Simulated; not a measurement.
The first iterations of a band of a periodic cell of 47 atoms, Si14SnO32 (host SiO2, host structure C2/c, dopant Sn, one Si atom removed).

These are results of DFT r2SCAN, scalar-relativistic, plane waves, PAW, not measurements. Settings: PAW set soft_1, cutoff 500 eV, k mesh 1x1x2, fermi-dirac smearing 0.02 eV, no spin polarisation.

| Property | Result |
| --- | --- |
| movable images | 2 |
| climbing image | no |
| spring | 5.0 eV/Å² |
| optimiser | quadratic models (default) |
| start path | default |
| force threshold | 0.05 eV/Å |
| iteration limit | 21 |
| end points | relaxed |

Initial state:

```xyz
47
Lattice="0.0980 6.1524 6.1548 0.0980 -6.1524 6.1548 7.0666 0.0000 0.0000" Properties=species:S:1:pos:R:3
Si 4.665 -4.645 6.592
Si 0.750 1.663 2.479
Si 6.093 -1.868 5.685
Si 2.979 -1.693 3.515
Si 3.735 1.163 3.300
Si 5.283 1.072 5.901
Si 7.153 -1.227 2.811
Si 5.640 4.853 6.484
O 1.676 3.307 6.232
O 0.040 3.019 2.932
O 1.094 -4.560 4.719
O 2.774 -1.637 7.623
O 6.822 1.539 5.823
O 2.149 1.491 3.251
O 4.173 4.339 6.832
O 1.682 -1.443 2.559
O 4.376 1.867 2.010
O 1.068 -4.292 6.953
O 6.592 -1.931 4.133
O 2.476 -1.681 5.035
O 6.913 0.380 2.850
O 5.745 -5.846 6.491
O 3.962 -0.446 3.220
O 5.151 -0.554 5.886
Si 1.105 1.884 6.663
Si 4.424 1.696 8.850
Sn 2.636 5.014 5.900
Si 6.504 -1.792 9.624
Si 0.265 1.071 9.552
Si 3.564 -1.116 8.927
Si 1.896 -1.059 6.400
O 5.281 -3.241 5.995
O 3.689 -3.084 3.205
O 4.448 1.679 4.651
O 6.573 4.290 7.665
O 3.359 -5.359 5.941
O 5.768 1.408 9.718
O 0.357 -1.565 6.571
O 5.143 -1.498 8.805
O 0.861 1.859 8.293
O 4.737 1.687 7.279
O 2.940 -1.775 10.242
O 6.139 4.283 5.057
O 3.395 0.485 9.095
O 2.030 0.564 6.353
O 0.447 -0.528 9.417
O 0.894 7.005 5.935
```

Final state:

```xyz
47
Lattice="0.0980 6.1524 6.1548 0.0980 -6.1524 6.1548 7.0666 0.0000 0.0000" Properties=species:S:1:pos:R:3
Si 4.853 -4.333 6.554
Si 0.822 1.672 2.608
Si 6.128 -1.590 5.796
Si 2.775 -1.728 3.503
Si 3.646 1.225 3.308
Si 5.345 1.267 5.835
Si 6.875 -1.100 2.893
Si 5.402 5.197 6.435
O 1.996 3.109 6.130
O -0.022 3.041 2.915
O 1.018 -4.815 4.592
O 2.713 -1.640 7.755
O 6.945 1.569 5.685
O 2.143 1.791 3.570
O 3.794 5.192 6.483
O 1.348 -1.608 2.727
O 4.232 1.732 1.921
O 1.463 -4.947 7.321
O 6.271 -1.775 4.212
O 2.573 -1.905 5.093
O 6.885 0.493 3.120
O 5.900 -5.562 6.303
O 3.637 -0.389 3.282
O 5.159 -0.323 6.104
Si 1.199 1.578 6.567
Si 4.517 1.911 8.669
Sn 2.310 6.473 5.711
Si 6.333 -1.868 9.708
Si 0.228 1.060 9.471
Si 3.414 -1.014 9.080
Si 2.059 -1.128 6.387
O 5.568 -2.914 6.445
O 3.528 -2.987 2.914
O 4.580 1.745 4.517
O 6.082 4.607 7.788
O 3.679 -4.455 5.479
O 5.869 1.816 9.530
O 0.468 -1.272 6.497
O 4.792 -1.841 9.239
O 0.958 1.657 8.127
O 4.824 2.109 7.090
O 2.485 -1.086 10.388
O 6.121 4.341 5.205
O 3.698 0.545 8.808
O 2.302 0.488 6.171
O -0.034 -0.512 9.195
O 1.204 4.062 6.430
```

| iteration | highest image above the first end (eV) | largest band force component (eV/Å) |
| --- | --- | --- |
| 1 | 5.772 | 13.568 |
| 2 | 3.631 | 3.481 |
| 3 | 2.254 | 2.703 |
| 4 | 1.950 | 6.893 |
| 5 | 1.533 | 1.859 |
| 6 | 1.478 | 1.067 |
| 7 | 1.341 | 0.845 |

Problem. Does the band converge within its limit, and where does its top end?

Solution. The run ended unconverged. It ended after 21 iterations with the highest image 1.477 eV above the first end. The band didn't meet its force threshold, so its energies are provisional: the largest band force was still 0.09 eV/Å, and over the last iterations the top moved between 1.48 and 1.51 eV. Neighbouring images lie up to 2.3 Å apart, so the band is torn or far too coarse. Limits of this set-up: coarse k mesh, no spin, though dangling bonds at a vacancy may carry it, a small cell, in which the defect meets its images, a typed lattice constant that wasn't relaxed here.

The run took 27 min on 4 threads of Arm Neoverse V1 (shared host), peak memory 4 GiB.
